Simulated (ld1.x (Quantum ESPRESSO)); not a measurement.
# Pseudopotential generation for Er: ultrasoft, PBE

Aim: build the potential from the settings below, then test how well it stands in for the atom: other configurations, scattering, ghost states and the plane-wave cutoff that it needs.

Program: ld1.x (Quantum ESPRESSO) 7.5. Reference atom: PBE, scalar-relativistic, spherical and spin-unpolarised. All values are calculated.

### Step 1. Starting point

The settings as typed:

| Quantity | Value |
| --- | --- |
| element | erbium (Er, Z = 68) |
| type | ultrasoft |
| frozen core | [Kr] 4d10 |
| valence charge | 22 |
| reference configuration | 4f12 5s2 5p6 5d0 6s2 6p0 |
| partial waves | 5s (bound): rcut 1.60, rcutus 1.95 bohr; 6s (bound): rcut 1.60, rcutus 1.95 bohr; 5p (bound): rcut 2.00, rcutus 2.40 bohr; 6p (bound, empty): rcut 2.00, rcutus 2.40 bohr; 5d (bound, empty): rcut 2.95, rcutus 3.45 bohr; 5d channel at 4.35 Ry: rcut 2.95, rcutus 3.45 bohr; 4f (bound): rcut 1.00, rcutus 1.25 bohr; 4f channel at 2.55 Ry: rcut 1.00, rcutus 1.25 bohr |
| local potential | all-electron potential smoothed inside 2.70 bohr (lloc = -1) |
| core correction | Bessel-smoothed model core inside 0.85 bohr |
| augmentation charge | PSQ, inside the norm-conserving radii |

The nodes and maxima of the atom's own shells, from an earlier all-electron run, set the scale for the radii.

All-electron outer shells of the reference configuration (PBE, scalar-relativistic, ld1.x):

```tsv
shell	level (eV)	outermost node (bohr)	outermost maximum (bohr)
4p	-314.56	0.27	0.49
4d	-165.35	0.25	0.51
5s	-51.86	0.60	1.11
5p	-26.38	0.65	1.28
6s	-3.83	1.52	3.38
4f	-3.13	–	0.51
6p	-1.13	1.87	4.74
5d	-0.91	0.73	2.10
```

### Step 2. The generation run

File Er.in:

```
 &input
   title='Er', zed=68., rel=1, dft='PBE', iswitch=3,
   config='[Xe] 4f12 5d0 6s2 6p0',
   nld=4, rlderiv=3.75, eminld=-6.0, emaxld=5.0, deld=0.02
 /
 &inputp
   pseudotype=3, tm=.true., lloc=-1, rcloc=2.70,
   nlcc=.true., new_core_ps=.true., rcore=0.85,
   which_augfun='PSQ', rmatch_augfun_nc=.true.,
   file_pseudopw='Er.UPF', file_wfcaegen='ae.wfc', file_wfcncgen='nc.wfc', file_beta='beta', file_chi='chi', file_wfcusgen='us.wfc'
 /
8
5S  1  0   2.00   0.00  1.60  1.95  0.0
6S  2  0   2.00   0.00  1.60  1.95  0.0
5P  2  1   6.00   0.00  2.00  2.40  0.0
6P  3  1   0.00   0.00  2.00  2.40  0.0
5D  3  2   0.00   0.00  2.95  3.45  0.0
5D  3  2   0.00   4.35  2.95  3.45  0.0
4F  4  3  12.00   0.00  1.00  1.25  0.0
4F  4  3   0.00   2.55  1.00  1.25  0.0
 &test
   configts(1)='4f12 5s2 5p6 5d0 6s2 6p0'
 /
```

Run with:

```
ld1.x < Er.in > Er.out
```

What the program wrote to Er.out (without the banner and most projector matrices):

```text
     Program LD1 v.7.5
     --------------------------- All-electron run ----------------------------

     Er
     scalar relativistic calculation

     atomic number is 68.00
     dft =PBE   lsd =0 sic =0 latt =0  beta=0.20 tr2=1.0E-14
     Exchange-correlation= PBE
                           (   1   4   3   4   0   0   0)
     mesh =1267 r(mesh) = 100.03222 a.u. xmin = -7.00 dx = 0.01250
     1 Ry =  13.60569312 eV, c = 137.03599908

     n l     nl                  e(Ry)          e(Ha)          e(eV)
     1 0     1S 1( 2.00)     -4217.1390     -2108.5695    -57377.0984
     2 0     2S 1( 2.00)      -708.4555      -354.2277     -9639.0275
     2 1     2P 1( 6.00)      -626.5417      -313.2708     -8524.5339
     3 0     3S 1( 2.00)      -158.7371       -79.3686     -2159.7284
     3 1     3P 1( 6.00)      -133.8243       -66.9122     -1820.7729
     4 0     4S 1( 2.00)       -31.3107       -15.6554      -426.0042
     4 1     4P 1( 6.00)       -23.1195       -11.5597      -314.5563
     3 2     3D 1(10.00)      -102.6649       -51.3324     -1396.8267
     5 0     5S 1( 2.00)        -3.8116        -1.9058       -51.8596
     5 1     5P 1( 6.00)        -1.9391        -0.9695       -26.3823
     4 2     4D 1(10.00)       -12.1529        -6.0764      -165.3484
     4 3     4F 1(12.00)        -0.2304        -0.1152        -3.1351
     5 2     5D 1( 0.00)        -0.0672        -0.0336        -0.9139
     6 0     6S 1( 2.00)        -0.2816        -0.1408        -3.8307
     6 1     6P 1( 0.00)        -0.0833        -0.0416        -1.1331

     final scf error:  7.5E-15 reached in  36 iterations

     Etot =  -26172.745710 Ry,  -13086.372855 Ha, -356098.346315 eV

     Ekin =   28379.594836 Ry,   14189.797418 Ha,  386124.058287 eV
     Encl =  -64237.700355 Ry,  -32118.850178 Ha, -873998.437961 eV
     Eh   =   10240.621545 Ry,    5120.310772 Ha,  139330.754124 eV
     Exc  =    -555.261735 Ry,    -277.630867 Ha,   -7554.720765 eV

     normalization and overlap integrals

     s(1S/1S) =  1.000000  <r> =   0.0204  <r2> =    0.0006  r(max) =   0.0128
     s(2S/2S) =  1.000000  <r> =   0.0865  <r2> =    0.0088  r(max) =   0.0728
     s(2P/2P) =  1.000000  <r> =   0.0767  <r2> =    0.0072  r(max) =   0.0596
     s(3S/3S) =  1.000000  <r> =   0.2253  <r2> =    0.0580  r(max) =   0.2081
     s(3P/3P) =  1.000000  <r> =   0.2245  <r2> =    0.0584  r(max) =   0.2030
     s(4S/4S) =  1.000000  <r> =   0.5081  <r2> =    0.2915  r(max) =   0.4750
     s(4P/4P) =  1.000000  <r> =   0.5390  <r2> =    0.3307  r(max) =   0.4931
     s(3D/3D) =  1.000000  <r> =   0.2038  <r2> =    0.0487  r(max) =   0.1662
     s(5S/5S) =  1.000000  <r> =   1.2532  <r2> =    1.7706  r(max) =   1.1113
     s(5P/5P) =  1.000000  <r> =   1.4970  <r2> =    2.5602  r(max) =   1.2751
     s(4D/4D) =  1.000000  <r> =   0.5837  <r2> =    0.3958  r(max) =   0.5120
     s(4F/4F) =  1.000000  <r> =   0.8327  <r2> =    0.9773  r(max) =   0.5120
     s(5D/5D) =  1.000000  <r> =   3.6848  <r2> =   17.9426  r(max) =   2.1022
     s(6S/6S) =  1.000000  <r> =   4.0183  <r2> =   18.4506  r(max) =   3.3804
     s(6P/6P) =  1.000000  <r> =   5.8984  <r2> =   40.3831  r(max) =   4.7374

     ------------------------ End of All-electron run ------------------------

     --------------------- Generating US pseudopotential ---------------------

      Generating local potential from pseudized AE potential:
      Matching radius rcloc =   2.7000

      Local pseudo, rcloc= 2.733 Estimated cut-off energy=     3.31 Ry

      Computing core charge for nlcc:

       r > 0.85 : true rho core
      Core charge pseudized with two Bessel functions
      Integrated core pseudo-charge :  22.34
      Wfc-us  5S rcutus= 1.926  Estimated cut-off energy=    14.65 Ry
      Wfc-us  6S rcutus= 1.926  Estimated cut-off energy=    29.09 Ry
      Wfc-us  5P rcutus= 2.412  Estimated cut-off energy=    14.66 Ry
      Wfc-us  6P rcutus= 2.412  Estimated cut-off energy=    27.14 Ry
      Wfc-us  5D rcutus= 3.423  Estimated cut-off energy=     9.66 Ry
      Wfc-us  5D rcutus= 3.423  Estimated cut-off energy=    15.23 Ry
      Wfc-us  4F rcutus= 1.259  Estimated cut-off energy=   100.10 Ry
      Wfc-us  4F rcutus= 1.259  Estimated cut-off energy=   168.44 Ry

     Q pseudized with Bessel functions
     Expected ecutrho=     583.4495 due to l1=  3   l2=  3

     ------------------- End of pseudopotential generation -------------------

     [... the all-electron block is printed once more ...]


     Computing logarithmic derivative in   3.75941
     Computing logarithmic derivative in   3.75941
     Computing the partial wave expansion
     R is outside the sphere for l=    0 j= 0.00
     R is outside the sphere for l=    0 j= 0.00
     R is outside the sphere for l=    1 j= 0.00
     R is outside the sphere for l=    1 j= 0.00
     R is outside the sphere for l=    2 j= 0.00
     R is outside the sphere for l=    2 j= 0.00
     R is outside the sphere for l=    3 j= 0.00
     R is outside the sphere for l=    3 j= 0.00

     ---------------------- Testing the pseudopotential ----------------------

     Er
     scalar relativistic calculation

     atomic number is 68.00   valence charge is 22.00
     dft =PBE   lsd =0 sic =0 latt =0  beta=0.20 tr2=1.0E-14
     mesh =1267 r(mesh) = 100.03222 xmin = -7.00 dx = 0.01250

     n l     nl             e AE (Ry)        e PS (Ry)    De AE-PS (Ry)
     4 3     4F   1(12.00)       -0.23043       -0.23039       -0.00004
     1 0     5S   1( 2.00)       -3.81161       -3.81158       -0.00003
     2 1     5P   1( 6.00)       -1.93906       -1.93904       -0.00003
     3 2     5D   1( 0.00)       -0.06717       -0.06716       -0.00001
     2 0     6S   1( 2.00)       -0.28155       -0.28155       -0.00001
     3 1     6P   1( 0.00)       -0.08328       -0.08328       -0.00000

     eps = 8.5E-15  iter = 13

     Etot =  -26172.745710 Ry,  -13086.372855 Ha, -356098.346315 eV
     Etotps =  -467.817420 Ry,    -233.908710 Ha,   -6364.980254 eV

     Ekin =     101.825360 Ry,      50.912680 Ha,    1385.404604 eV
     Encl =    -763.998327 Ry,    -381.999164 Ha,  -10394.726787 eV
     Ehrt =     370.050849 Ry,     185.025425 Ha,    5034.798294 eV
     Ecxc =    -136.451302 Ry,     -68.225651 Ha,   -1856.514545 eV
     (Ecc =     -81.218324 Ry,     -40.609162 Ha,   -1105.031591 eV)
     Epseu=     -39.244000 Ry,     -19.622000 Ha,    -533.941820 eV

     ---------------------- End of pseudopotential test ----------------------
```

Wall time 3 s (1 thread of Neoverse-V1, shared host). (Generation and the later configuration tests together.)

All-electron and pseudo partial waves u(r) = r·R(r), from the program's wave files:

```
r (bohr)    5d AE   5d PS    6p AE    6p PS
   0.173   0.0978  0.0007  -0.0637  -0.0260
   0.345  -0.1500  0.0055   0.0756  -0.0957
   0.518  -0.1739  0.0179   0.0706  -0.1888
   0.690  -0.0391  0.0403  -0.0338  -0.2774
   0.862   0.1201  0.0736  -0.1230  -0.3374
   1.035   0.2549  0.1175  -0.1665  -0.3535
   1.208   0.3550  0.1700  -0.1688  -0.3232
   1.380   0.4237  0.2273  -0.1424  -0.2569
   1.553   0.4684  0.2863  -0.0986  -0.1708
   1.725   0.4949  0.3420  -0.0462  -0.0828
   1.898   0.5086  0.3916   0.0096  -0.0036
   2.070   0.5133  0.4315   0.0648   0.0622
   2.242   0.5120  0.4604   0.1176   0.1175
   2.415   0.5067  0.4782   0.1670   0.1670
   2.588   0.4987  0.4855   0.2123   0.2123
   2.760   0.4891  0.4846   0.2530   0.2530
   2.932   0.4786  0.4778   0.2894   0.2894
   3.105   0.4675  0.4676   0.3218   0.3218
   3.278   0.4560  0.4560   0.3501   0.3501
   3.450   0.4442  0.4442   0.3743   0.3743
   3.623   0.4320  0.4320   0.3948   0.3948
   3.795   0.4197  0.4197   0.4116   0.4116
   3.968   0.4070  0.4070   0.4250   0.4250
   4.140   0.3941  0.3941   0.4351   0.4351
   4.312   0.3811  0.3811   0.4422   0.4422
   4.485   0.3680  0.3680   0.4466   0.4466
```

(Part 1 of 2 ends here.)
